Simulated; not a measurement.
# NaF: properties of a relaxed candidate, part 3 of 4

This session takes a relaxed cell of NaF and sets out to compute bands, density of states and charges, tighten the relaxation, test it by its phonons and get its elastic tensor.

DFT PBE, scalar-relativistic, plane waves, PAW. Earlier steps stand in the parts before.

## 5. Changing settings: mixing.algorithm broyden, mixing.beta 0.5, mixing.ndim 16, n_extra_bands 8, accuracy low, ecutwfc left out

Contents of input.yaml:

```yaml
crystal:
  lattice:
    - [4.921219203, 2.8412672149, 1.0248192462]
    - [-4.921219203, 2.8412672149, 1.0248192462]
    - [0.0, -5.6825344799, 1.0248191076]
  atoms:
    - { symbol: Na, position: [0.350167, 0.350167, 0.03972] }
    - { symbol: Na, position: [0.350167, 0.03972, 0.350167] }
    - { symbol: Na, position: [0.03972, 0.350167, 0.350167] }
    - { symbol: F, position: [0.649535, 0.649535, 0.960876] }
    - { symbol: F, position: [0.649535, 0.960876, 0.649535] }
    - { symbol: F, position: [0.960876, 0.649535, 0.649535] }
kpoints:
  mp_grid: { grid: [12, 12, 12] }
hamiltonian:
  xc: pbe
scf:
  occupations: { method: fixed }
  mixing: { algorithm: broyden, beta: 0.5, ndim: 16 }
  n_extra_bands: 8
output:
  forces: true
  eigenvalues: true
  stress: true
relax:
  adjacent_minimum: "off"
  f_tol: 0.001
  max_steps: 60
  cell: { stress_tol: 0.01 }
accuracy: low
```

Run with:

```
$ dft run input.yaml --threads 4 --pin off --max-ram 8192MiB --backend cpu --events-out ev --progress --plain --runs-dir out
```

Standard output:

```text
Warning: RAYON_NUM_THREADS=4 ignored (pool sized by the plan → 4); use --threads N
The last accepted step is kept in <dir> (removed where the run ends without a failure and the disk answers)
scf.n_extra_bands = 8 over 24 filled bands (N_el = 48.0): the run solves 32 bands
[... 9 set-up lines as earlier in the session ...]
Crystal: 6 atoms, lattice volume = 85.977 Å³
Basis set: ecut = 420 eV, 1695 PW (Γ), exchange–correlation on 80×80×80 points (8 copies of the dense FFT grid, shifted against one another)
Bands: 32, of which v1, the nominal top of the filled ones, is band 24 counted from 1 (23 counted from 0)
[... 2 set-up lines as earlier in the session ...]
k-points: 189 of 1728 (time reversal used)
[... 8 set-up lines as earlier in the session ...]
SCF iter   1: F=—  HF=-6891.720505 eV  |F-HF|=—  |Δ(HF+E_count)|=         —  Δρ=7.28e-4  dr2=2.49e-4  ethr=1.77e-3  ⟨swp⟩=4.8  Hψ=21058  notcnv=0  defer=1108
preconditioner: auto → none  [insulator: Δε(μ)=5.462 eV  Ē_g=23.515 eV  n_scr=18 (ndim 16)  ℏωp=26.0 eV  f_vac=0.224  ε∞_Penn≈2.2]
SCF iter   2: F=—  HF=-6891.719130 eV  |F-HF|=—  |Δ(HF+E_count)|=   1.38e-3  Δρ=6.12e-4  dr2=1.58e-4  ethr=5.18e-7  ⟨swp⟩=2.0  Hψ=12477  notcnv=0  defer=1131  κ⁻¹=1.0e0(r=1)
SCF iter   3: F=—  HF=-6891.719173 eV  |F-HF|=—  |Δ(HF+E_count)|=   4.34e-5  Δρ=2.15e-4  dr2=1.51e-5  ethr=3.29e-7  ⟨swp⟩=2.0  Hψ=7341  notcnv=0  defer=1126  κ⁻¹=1.9e-2(r=2)
SCF iter   4: F=—  HF=-6891.719263 eV  |F-HF|=—  |Δ(HF+E_count)|=   8.97e-5  Δρ=5.31e-5  dr2=1.34e-6  ethr=3.16e-8  ⟨swp⟩=2.0  Hψ=9837  notcnv=0  defer=1132  κ⁻¹=4.0e-3(r=3)
SCF iter   5: F=—  HF=-6891.719267 eV  |F-HF|=—  |Δ(HF+E_count)|=   3.85e-6  Δρ=1.75e-5  dr2=1.06e-7  ethr=2.79e-9  ⟨swp⟩=2.0  Hψ=9323  notcnv=0  defer=1132  κ⁻¹=5.8e-5(r=4)
SCF iter   6: F=-6891.719267 eV  HF=-6891.719267 eV  |F-HF|=3.28e-9  |Δ(HF+E_count)|=   8.35e-8  Δρ=4.50e-6  dr2=1.16e-8  ethr=2.08e-10  ⟨swp⟩=9.7  Hψ=28920  notcnv=0
SCF 1 converged in 6 iterations: F = -6891.719267 eV  dr2 = 1.16e-8
relax step   1: F+E_penalty+E_count = -6891.71926697 eV  Δ(F+E_penalty+E_count) = +0.000e0 eV  max|allowed force component| = 3.263e-3 eV/Å  Δτ_max = 0.0000 Å  P = +0.023 GPa  Ω = 85.977 Å³  (6 SCF iters, dr2 threshold 1.00e-7 eV, accepted)
Crystal: 6 atoms, lattice volume = 85.994 Å³
[... 2 set-up lines as earlier in the session ...]
iter 1 solved again at ethr=2.52e-9 eV; its pass at ethr=3.10e-3 eV (dr2=1.21e-6 eV) is discarded
SCF iter   1: F=—  HF=-6891.719229 eV  |F-HF|=—  |Δ(HF+E_count)|=         —  Δρ=4.94e-5  dr2=1.28e-6  ethr=2.52e-9  ⟨swp⟩=2.2  Hψ=23849  notcnv=0  defer=423
preconditioner: auto → none  [insulator: Δε(μ)=5.467 eV  Ē_g=23.506 eV  n_scr=18 (ndim 16)  ℏωp=26.0 eV  f_vac=0.226  ε∞_Penn≈2.2]
SCF iter   2: F=—  HF=-6891.719229 eV  |F-HF|=—  |Δ(HF+E_count)|=   4.85e-7  Δρ=2.35e-5  dr2=1.87e-7  ethr=2.52e-9  ⟨swp⟩=2.0  Hψ=8731  notcnv=0  defer=423  κ⁻¹=1.0e0(r=1)
SCF iter   3: F=—  HF=-6891.719229 eV  |F-HF|=—  |Δ(HF+E_count)|=   3.76e-8  Δρ=1.00e-5  dr2=4.03e-8  ethr=3.90e-10  ⟨swp⟩=2.1  Hψ=7643  notcnv=0  defer=423  κ⁻¹=2.0e-1(r=2)
SCF iter   4: F=-6891.719229 eV  HF=-6891.719229 eV  |F-HF|=4.64e-10  |Δ(HF+E_count)|=   7.10e-9  Δρ=3.02e-6  dr2=1.95e-9  ethr=4.33e-12  ⟨swp⟩=5.3  Hψ=28344  notcnv=0
SCF 2 converged in 4 iterations: F = -6891.719229 eV  dr2 = 1.95e-9
relax step   2: F+E_penalty+E_count = -6891.71922855 eV  Δ(F+E_penalty+E_count) = +3.842e-5 eV  max|allowed force component| = 2.642e-3 eV/Å  Δτ_max = 0.0002 Å  P = +0.014 GPa  Ω = 85.994 Å³  energy of the carried Pulay correction = -4.408e-5 eV  (4 SCF iters, dr2 threshold 2.08e-9 eV, accepted)
Crystal: 6 atoms, lattice volume = 86.027 Å³
iter 1 solved again at ethr=1.39e-8 eV; its pass at ethr=3.10e-3 eV (dr2=6.68e-6 eV) is discarded
SCF iter   1: F=—  HF=-6891.719153 eV  |F-HF|=—  |Δ(HF+E_count)|=         —  Δρ=1.22e-4  dr2=6.92e-6  ethr=1.39e-8  ⟨swp⟩=2.0  Hψ=23904  notcnv=0  defer=560
preconditioner: auto → none  [insulator: Δε(μ)=5.466 eV  Ē_g=23.504 eV  n_scr=18 (ndim 16)  ℏωp=25.9 eV  f_vac=0.226  ε∞_Penn≈2.2]
SCF iter   2: F=—  HF=-6891.719153 eV  |F-HF|=—  |Δ(HF+E_count)|=   6.91e-7  Δρ=5.57e-5  dr2=1.16e-6  ethr=1.39e-8  ⟨swp⟩=2.1  Hψ=9478  notcnv=0  defer=560  κ⁻¹=1.0e0(r=1)
SCF iter   3: F=—  HF=-6891.719151 eV  |F-HF|=—  |Δ(HF+E_count)|=   1.63e-6  Δρ=2.03e-5  dr2=1.73e-7  ethr=2.41e-9  ⟨swp⟩=2.2  Hψ=8845  notcnv=0  defer=560  κ⁻¹=2.8e-1(r=2)
SCF iter   4: F=—  HF=-6891.719151 eV  |F-HF|=—  |Δ(HF+E_count)|=   3.55e-8  Δρ=5.25e-6  dr2=4.61e-9  ethr=3.61e-10  ⟨swp⟩=2.0  Hψ=7205  notcnv=0  defer=560  κ⁻¹=5.5e-3(r=3)
SCF iter   5: F=-6891.719151 eV  HF=-6891.719151 eV  |F-HF|=3.72e-10  |Δ(HF+E_count)|=   3.34e-9  Δρ=1.37e-6  dr2=2.74e-10  ethr=1.43e-12  ⟨swp⟩=7.0  Hψ=27603  notcnv=0
SCF 3 converged in 5 iterations: F = -6891.719151 eV  dr2 = 2.74e-10
relax step   3: F+E_penalty+E_count = -6891.71915091 eV  Δ(F+E_penalty+E_count) = +7.764e-5 eV  max|allowed force component| = 6.776e-4 eV/Å  Δτ_max = 0.0005 Å  P = -0.005 GPa  Ω = 86.027 Å³  energy of the carried Pulay correction = -1.281e-4 eV  (5 SCF iters, dr2 threshold 6.84e-10 eV, accepted)
[... 1 set-up line as earlier in the session ...]
iter 1 solved again at ethr=6.35e-8 eV; its pass at ethr=3.10e-3 eV (dr2=3.05e-5 eV) is discarded
SCF iter   1: F=—  HF=-6891.718711 eV  |F-HF|=—  |Δ(HF+E_count)|=         —  Δρ=1.16e-4  dr2=2.69e-7  ethr=6.35e-8  ⟨swp⟩=3.5  Hψ=36845  notcnv=0  defer=1131
preconditioner: auto → none  [insulator: Δε(μ)=5.466 eV  Ē_g=23.511 eV  n_scr=18 (ndim 16)  ℏωp=25.9 eV  f_vac=0.226  ε∞_Penn≈2.2]
SCF iter   2: F=—  HF=-6891.719142 eV  |F-HF|=—  |Δ(HF+E_count)|=   4.31e-4  Δρ=5.82e-5  dr2=9.91e-8  ethr=5.60e-10  ⟨swp⟩=2.0  Hψ=9456  notcnv=0  defer=1034  κ⁻¹=1.0e0(r=1)
SCF iter   3: F=—  HF=-6891.719240 eV  |F-HF|=—  |Δ(HF+E_count)|=   9.81e-5  Δρ=3.12e-5  dr2=2.07e-8  ethr=2.06e-10  ⟨swp⟩=2.3  Hψ=9325  notcnv=0  defer=1112  κ⁻¹=2.1e-1(r=2)
SCF iter   4: F=—  HF=-6891.719279 eV  |F-HF|=—  |Δ(HF+E_count)|=   3.94e-5  Δρ=2.15e-6  dr2=9.85e-10  ethr=4.32e-11  ⟨swp⟩=2.0  Hψ=9457  notcnv=0  defer=1132  κ⁻¹=6.9e-3(r=3)
SCF iter   5: F=—  HF=-6891.719279 eV  |F-HF|=—  |Δ(HF+E_count)|=   1.07e-7  Δρ=4.20e-7  dr2=1.12e-10  ethr=2.05e-12  ⟨swp⟩=2.0  Hψ=8649  notcnv=0  defer=1133  κ⁻¹=1.6e-4(r=4)
SCF iter   6: F=-6891.719279 eV  HF=-6891.719279 eV  |F-HF|=5.46e-12  |Δ(HF+E_count)|=  7.26e-10  Δρ=4.74e-8  dr2=1.16e-12  ethr=1.00e-12  ⟨swp⟩=9.6  Hψ=34090  notcnv=0
SCF 4 converged in 6 iterations: F = -6891.719279 eV  dr2 = 1.16e-12
relax step   4: F+E_penalty+E_count = -6891.71927931 eV  Δ(F+E_penalty+E_count) = -1.284e-4 eV  max|allowed force component| = 6.872e-4 eV/Å  Δτ_max = 0.0000 Å  P = -0.002 GPa  Ω = 86.027 Å³  stress off target by 3.28e-3 GPa  SCF on the basis re-selected at this cell (its energy is not comparable with the rows above)  (6 SCF iters)
basis re-selected at this cell: Δ(F+E_penalty+E_count) = -1.284e-4 eV, ΔP = +0.003 GPa vs the last step (what re-selecting the basis moved, of the pressure what is left beyond the Pulay correction that the steps carried, after the strain that the cell walked since its last selection, with what the two solves' SCF thresholds leave and, on support functions, any second-order correction that the steps lacked; it is no measure of the basis error at this ecutwfc). This SCF's stress stands 3.28e-3 GPa from its target on what of the cell is left free (relax.cell.stress_tol is 1.00e-2 GPa) and its largest allowed force component is 6.87e-4 eV/Å (relax.f_tol is 1.00e-3 eV/Å): within both
SCF converged after 6 iterations
Stability not checked: this state was not tested for a lower state beside it, because the mixer in use, unlike msr1, does not test its closes by its own steps (another_mixer; see scf.mixing.algorithm and scf.lower_state_search)
Free energy (F): -6891.719279 eV
Harris-Foulkes:  -6891.719279 eV  (|F-HF|=5.46e-12)
Internal energy: -6891.719279 eV  (E = F + TS)
E sigma→0 (E₀):  -6891.719279 eV
Fermi energy:    0.199234 eV
--- Per-component energies (eV) ---
  E_band       = -751.758765
  E_kinetic    = 985.813960
  E_local      = -5493.773388  (includes V_loc(G=0)·N_el)
  E_nonlocal   = 565.773802
  E_hartree    = 1984.513727
  E_xc         = -359.990425
  E_vxc        = -461.703420  (∫ρ·V_xc dr)
  E_paw        = -1390.684930  (= ΣΔE_a)
  E_vpaw       = -316.903551  (= ΣTr[D̂ρ^β])
  E_aug_tail   = 0.006324  (compensation charges beyond the density's cutoff)
  E_ewald      = -3183.378350
  E_smearing   = -0.000000  (= −TS)
  E_closure    = -0.000000  (closes the sum)
  Σ components = -6891.719279   (vs F -6891.719279, Δ=0.00e0)
--- Forces (eV/Å), atoms counted from 1 ---
  atom   1  Na     0.00000000     0.00036334    -0.00068732
  atom   2  Na     0.00031466    -0.00018167    -0.00068732
  atom   3  Na    -0.00031466    -0.00018167    -0.00068732
  atom   4  F     -0.00000000    -0.00004816     0.00068712
  atom   5  F     -0.00004171     0.00002408     0.00068712
  atom   6  F      0.00004171     0.00002408     0.00068712
  max |Σ_I F_I| component: 6.09e-7 eV/Å
--- Stress (GPa, compression-positive) ---
       -0.003280       0.000000       0.000000
        0.000000      -0.003280      -0.000000
        0.000000      -0.000000       0.000996
  P = ⅓ Tr σ = -0.0019 GPa (-0.019 kbar)
--- Band table (eV; the first three rows and the last of 189) ---
  k-point 0: bands = ["-47.3888", "-47.3787", "-47.3787", "-19.7563", "-19.7563", "-19.3833", "-19.3001", "-19.2719", "-19.2719", "-19.2548", "-19.2414", "-19.2414", "-18.9051", "-18.2911", "-18.2911", "-0.9488", "-0.8160", "-0.8160", "-0.5709", "0.0032", "0.0032", "0.1545", "0.1949", "0.1949", "5.6643", "10.5210", "10.9073", "12.1244", "12.1244", "13.3865", "13.3865", "17.4258"]
  k-point 1: bands = ["-47.3881", "-47.3781", "-47.3781", "-19.7433", "-19.7395", "-19.3815", "-19.3275", "-19.2979", "-19.2737", "-19.2722", "-19.2496", "-19.2477", "-18.8286", "-18.3027", "-18.2982", "-0.9525", "-0.8099", "-0.7684", "-0.5387", "-0.0188", "-0.0034", "0.0445", "0.1271", "0.1316", "5.8702", "10.5513", "10.9066", "12.1572", "12.1930", "13.5975", "13.5995", "17.2100"]
  k-point 2: bands = ["-47.3862", "-47.3768", "-47.3766", "-19.7092", "-19.6922", "-19.4561", "-19.3724", "-19.2928", "-19.2862", "-19.2841", "-19.2635", "-19.2587", "-18.6872", "-18.3362", "-18.3179", "-0.9371", "-0.7837", "-0.6650", "-0.4618", "-0.2658", "-0.1244", "-0.1126", "0.0320", "0.0563", "6.4313", "10.6548", "10.9248", "12.2743", "12.4113", "14.1257", "14.1466", "16.5486"]
  k-point 188: bands = ["-47.3768", "-47.3717", "-47.3717", "-19.6913", "-19.5675", "-19.5675", "-19.3481", "-19.3277", "-19.3277", "-19.3012", "-19.3012", "-19.2541", "-18.4206", "-18.4206", "-18.4002", "-1.0660", "-0.9974", "-0.9974", "-0.6520", "-0.4354", "-0.4354", "-0.0788", "-0.0788", "-0.0297", "11.1342", "11.1793", "11.1793", "11.5544", "11.5544", "12.6552", "14.5427", "16.0866"]
--- Relaxed structure (3 steps of the walk, 3 accepted, 1 SCFs on fresh bases) ---
  F+E_penalty+E_count = -6891.71927931 eV   max|allowed force component| = 6.872e-4 eV/Å   (the final SCF, on the basis selected at the relaxed cell)
  cell:  # Å, volume = 86.0270 Å³
    - [4.922515469009014, 2.8420156144396156, 1.0248730401579784]
    - [-4.922515469009014, 2.8420156144396156, 1.0248730401579784]
    - [3.2847451348609684e-19, -5.684031278927738, 1.0248729013713807]
  atoms:
    - { symbol: Na, position: [0.349965114546121, 0.349965114546121, 0.03954639603697116] }
    - { symbol: Na, position: [0.3499651145461211, 0.03954639603697113, 0.34996511454612106] }
    - { symbol: Na, position: [0.03954639603697113, 0.3499651145461211, 0.34996511454612106] }
    - { symbol: F, position: [0.6497457029005371, 0.6497457029005371, 0.9610319690697118] }
    - { symbol: F, position: [0.6497457029005371, 0.9610319690697117, 0.6497457029005372] }
    - { symbol: F, position: [0.9610319690697117, 0.6497457029005371, 0.6497457029005372] }
```

It took 44 s on 4 threads of Arm Neoverse V2, shared host; peak memory 0.66 GiB.

| run | ending | energy change | pressure (GPa) | gap (eV) | force (eV/Å) | cycles | time |
| --- | --- | --- | --- | --- | --- | --- | --- |
| step 4 | converged | 0 | 0.0 | 5.47 | 0.00 | 23 | 45 s |
| variant | converged | 0.0 meV/atom | 0.0 | 5.47 | 0.00 | 21 | 44 s |

Changing the mixing, band count and accuracy level hardly moves the energy: 0.0 meV/atom.

## 6. Phonon dispersion

Contents of input.yaml:

```yaml
crystal:
  lattice:
    - [4.9225152922, 2.8420155124, 1.0248692695]
    - [-4.9225152922, 2.8420155124, 1.0248692695]
    - [0.0, -5.6840310748, 1.0248691308]
  atoms:
    - { symbol: Na, position: [0.3499682743, 0.3499682743, 0.0395483222] }
    - { symbol: Na, position: [0.3499682743, 0.0395483222, 0.3499682743] }
    - { symbol: Na, position: [0.0395483222, 0.3499682743, 0.3499682743] }
    - { symbol: F, position: [0.6497434966, 0.6497434966, 0.9610281359] }
    - { symbol: F, position: [0.6497434966, 0.9610281359, 0.6497434966] }
    - { symbol: F, position: [0.9610281359, 0.6497434966, 0.6497434966] }
basis:
  ecutwfc: 420
kpoints:
  mp_grid: { grid: [12, 12, 12] }
hamiltonian:
  xc: pbe
scf:
  occupations: { method: fixed }
output:
  eigenvalues: true
phonons:
  method: dfpt
  dielectric: true
  rigid_motions: translations
  eigenvectors: true
  qmesh: [3, 3, 3]
  temperatures: { t_max: 1000, t_step: 100 }
  qpath:
    path:
      - [[0.0, 0.0, 0.0], [0.5, 0.0, 0.0], [0.5, -0.5, 0.5], [0.18834035, -0.81165965, 0.18834035]]
      - [[0.18834035, 0.18834035, 0.18834035], [0.0, 0.0, 0.0], [0.5, -0.5, 0.0]]
    npoints: 8
```

Run with:

```
$ dft run input.yaml --threads 4 --pin off --max-ram 8192MiB --backend cpu --events-out ev --progress --plain --runs-dir out
```

Standard output:

```text
Warning: phonons: the dynamical matrix that this run interpolates holds no multipole term above the dipole-dipole one, and a site of this crystal is no centre of inversion, so its interpolated transverse optical and acoustic branches and sound speeds can stay off near Gamma, and the density of states and the thermodynamics with them. What a run solves at a wave vector of phonons.qpoints, Gamma apart, where the deck admits one, is free of this, and under fd what a larger phonons.supercell samples
Warning: RAYON_NUM_THREADS=4 ignored (pool sized by the plan → 4); use --threads N
[... 9 set-up lines as earlier in the session ...]
Crystal: 6 atoms, lattice volume = 86.027 Å³
Basis set: ecut = 420 eV, 1695 PW (Γ), exchange–correlation on 80×80×80 points (8 copies of the dense FFT grid, shifted against one another)
Bands: 30, of which v1, the nominal top of the filled ones, is band 24 counted from 1 (23 counted from 0)
[... 1 set-up line as earlier in the session ...]
k-points: 868 of 1728 (irreducible under 1 space group operation, time reversal used)
[... 8 set-up lines as earlier in the session ...]
SCF iter   1: F=—  HF=-6891.720588 eV  |F-HF|=—  |Δ(HF+E_count)|=         —  Δρ=7.15e-4  dr2=2.37e-4  ethr=1.77e-3  ⟨swp⟩=4.8  Hψ=90996  notcnv=0  defer=3383
preconditioner: auto → Resta (q_TF=auto, 2.475 Å⁻¹)  ε∞=2.3  [insulator: Δε(μ)=5.459 eV  Ē_g=22.506 eV  n_scr=18 (ndim 8)  ℏωp=25.9 eV  f_vac=0.225  ε∞_Penn≈2.3]
SCF iter   2: F=—  HF=-6891.719096 eV  |F-HF|=—  |Δ(HF+E_count)|=   1.49e-3  Δρ=4.73e-4  dr2=8.61e-5  ethr=4.93e-7  ⟨swp⟩=2.0  Hψ=55555  notcnv=0  defer=3469
SCF iter   3: F=—  HF=-6891.719183 eV  |F-HF|=—  |Δ(HF+E_count)|=   8.70e-5  Δρ=2.10e-4  dr2=2.02e-5  ethr=1.79e-7  ⟨swp⟩=2.0  Hψ=33414  notcnv=0  defer=3452
SCF iter   4: F=—  HF=-6891.719280 eV  |F-HF|=—  |Δ(HF+E_count)|=   9.72e-5  Δρ=6.23e-5  dr2=1.65e-6  ethr=4.20e-8  ⟨swp⟩=2.0  Hψ=47378  notcnv=0  defer=3470
SCF iter   5: F=—  HF=-6891.719280 eV  |F-HF|=—  |Δ(HF+E_count)|=   1.42e-7  Δρ=4.23e-5  dr2=6.67e-7  ethr=3.44e-9  ⟨swp⟩=2.0  Hψ=41121  notcnv=0  defer=1232
SCF iter   6: F=—  HF=-6891.719280 eV  |F-HF|=—  |Δ(HF+E_count)|=   2.61e-7  Δρ=3.98e-6  dr2=1.26e-8  ethr=1.39e-9  ⟨swp⟩=2.0  Hψ=43036  notcnv=0  defer=1232
SCF iter   7: F=—  HF=-6891.719280 eV  |F-HF|=—  |Δ(HF+E_count)|=   1.30e-8  Δρ=2.94e-6  dr2=3.46e-9  ethr=2.63e-11  ⟨swp⟩=2.2  Hψ=36296  notcnv=0  defer=1232
SCF iter   8: F=—  HF=-6891.719280 eV  |F-HF|=—  |Δ(HF+E_count)|=  8.65e-10  Δρ=6.16e-7  dr2=1.35e-10  ethr=7.21e-12  ⟨swp⟩=3.0  Hψ=43848  notcnv=0  defer=1232
SCF iter   9: F=-6891.719280 eV  HF=-6891.719280 eV  |F-HF|=8.19e-12  |Δ(HF+E_count)|=  4.00e-11  Δρ=1.26e-7  dr2=5.95e-12  ethr=1.00e-12  ⟨swp⟩=10.9  Hψ=132559  notcnv=0
SCF 1 converged in 9 iterations: F = -6891.719280 eV  dr2 = 5.95e-12
NSCF: frozen V_eff on 2 k-points
DFPT response loops at Γ: preconditioner auto → none (the input reference at scf.mixing.eps_inf says where Resta's filter doesn't serve); β = 0.50; Broyden in place of MSR1
the response loops of the zone centre start from zero, take more passes and end by a threshold: the memory limit or budget leaves too little room for the subspace of the ground state's own states beside the solves, or none could be made (phonons.method)
NSCF: frozen V_eff on 189 k-points
NSCF: frozen V_eff on 3456 k-points
DFPT response loops at q = (0, 0, 0.3333333333333333) (fractional): mixed as the last ones told, above
phonons.qmesh, q = [0.0000, 0.0000, 0.3333]: its response loops start from zero, take more passes and end by a threshold: the memory limit or budget leaves too little room for the subspace of the ground state's own states beside the solves, or none could be made (phonons.method)
```

Run time: 43 min. Hardware: 4 threads of Arm Neoverse V2, shared host.

The run hit its time limit, so its numbers aren't used.

## 7. Zone-centre modes

Edit input.yaml of step 6 so:

```diff
@@ -27,8 +27 @@
   eigenvectors: true
-  qmesh: [3, 3, 3]
-  temperatures: { t_max: 1000, t_step: 100 }
-  qpath:
-    path:
-      - [[0.0, 0.0, 0.0], [0.5, 0.0, 0.0], [0.5, -0.5, 0.5], [0.18834035, -0.81165965, 0.18834035]]
-      - [[0.18834035, 0.18834035, 0.18834035], [0.0, 0.0, 0.0], [0.5, -0.5, 0.0]]
-    npoints: 8
```

Run with:

```
$ dft run input.yaml --threads 4 --pin off --max-ram 8192MiB --backend cpu --events-out ev --progress --plain --runs-dir out
```

Standard output:

```text
Warning: RAYON_NUM_THREADS=4 ignored (pool sized by the plan → 4); use --threads N
[... 9 set-up lines as earlier in the session ...]
Crystal: 6 atoms, lattice volume = 86.027 Å³
Basis set: ecut = 420 eV, 1695 PW (Γ), exchange–correlation on 80×80×80 points (8 copies of the dense FFT grid, shifted against one another)
Bands: 30, of which v1, the nominal top of the filled ones, is band 24 counted from 1 (23 counted from 0)
[... 1 set-up line as earlier in the session ...]
k-points: 868 of 1728 (irreducible under 1 space group operation, time reversal used)
[... 8 set-up lines as earlier in the session ...]
SCF iter   1: F=—  HF=-6891.720588 eV  |F-HF|=—  |Δ(HF+E_count)|=         —  Δρ=7.15e-4  dr2=2.37e-4  ethr=1.77e-3  ⟨swp⟩=4.8  Hψ=90996  notcnv=0  defer=3383
preconditioner: auto → Resta (q_TF=auto, 2.475 Å⁻¹)  ε∞=2.3  [insulator: Δε(μ)=5.459 eV  Ē_g=22.506 eV  n_scr=18 (ndim 8)  ℏωp=25.9 eV  f_vac=0.225  ε∞_Penn≈2.3]
SCF iter   2: F=—  HF=-6891.719096 eV  |F-HF|=—  |Δ(HF+E_count)|=   1.49e-3  Δρ=4.73e-4  dr2=8.61e-5  ethr=4.93e-7  ⟨swp⟩=2.0  Hψ=55555  notcnv=0  defer=3469
SCF iter   3: F=—  HF=-6891.719183 eV  |F-HF|=—  |Δ(HF+E_count)|=   8.70e-5  Δρ=2.10e-4  dr2=2.02e-5  ethr=1.79e-7  ⟨swp⟩=2.0  Hψ=33414  notcnv=0  defer=3452
SCF iter   4: F=—  HF=-6891.719280 eV  |F-HF|=—  |Δ(HF+E_count)|=   9.72e-5  Δρ=6.23e-5  dr2=1.65e-6  ethr=4.20e-8  ⟨swp⟩=2.0  Hψ=47378  notcnv=0  defer=3470
SCF iter   5: F=—  HF=-6891.719280 eV  |F-HF|=—  |Δ(HF+E_count)|=   1.42e-7  Δρ=4.23e-5  dr2=6.67e-7  ethr=3.44e-9  ⟨swp⟩=2.0  Hψ=41121  notcnv=0  defer=1232
SCF iter   6: F=—  HF=-6891.719280 eV  |F-HF|=—  |Δ(HF+E_count)|=   2.61e-7  Δρ=3.98e-6  dr2=1.26e-8  ethr=1.39e-9  ⟨swp⟩=2.0  Hψ=43036  notcnv=0  defer=1232
SCF iter   7: F=—  HF=-6891.719280 eV  |F-HF|=—  |Δ(HF+E_count)|=   1.30e-8  Δρ=2.94e-6  dr2=3.46e-9  ethr=2.63e-11  ⟨swp⟩=2.2  Hψ=36296  notcnv=0  defer=1232
SCF iter   8: F=—  HF=-6891.719280 eV  |F-HF|=—  |Δ(HF+E_count)|=  8.65e-10  Δρ=6.16e-7  dr2=1.35e-10  ethr=7.21e-12  ⟨swp⟩=3.0  Hψ=43848  notcnv=0  defer=1232
SCF iter   9: F=-6891.719280 eV  HF=-6891.719280 eV  |F-HF|=8.19e-12  |Δ(HF+E_count)|=  4.00e-11  Δρ=1.26e-7  dr2=5.95e-12  ethr=1.00e-12  ⟨swp⟩=10.9  Hψ=132559  notcnv=0
SCF 1 converged in 9 iterations: F = -6891.719280 eV  dr2 = 5.95e-12
NSCF: frozen V_eff on 2 k-points
DFPT response loops at Γ: preconditioner auto → none (the input reference at scf.mixing.eps_inf says where Resta's filter doesn't serve); β = 0.50; Broyden in place of MSR1
the response loops of the zone centre start from zero, take more passes and end by a threshold: the memory limit or budget leaves too little room for the subspace of the ground state's own states beside the solves, or none could be made (phonons.method)
```

Run time: 14 min. Hardware: 4 threads of Arm Neoverse V2, shared host.

The run hit its time limit, so its numbers aren't used.

(Continued in part 4 of 4.)
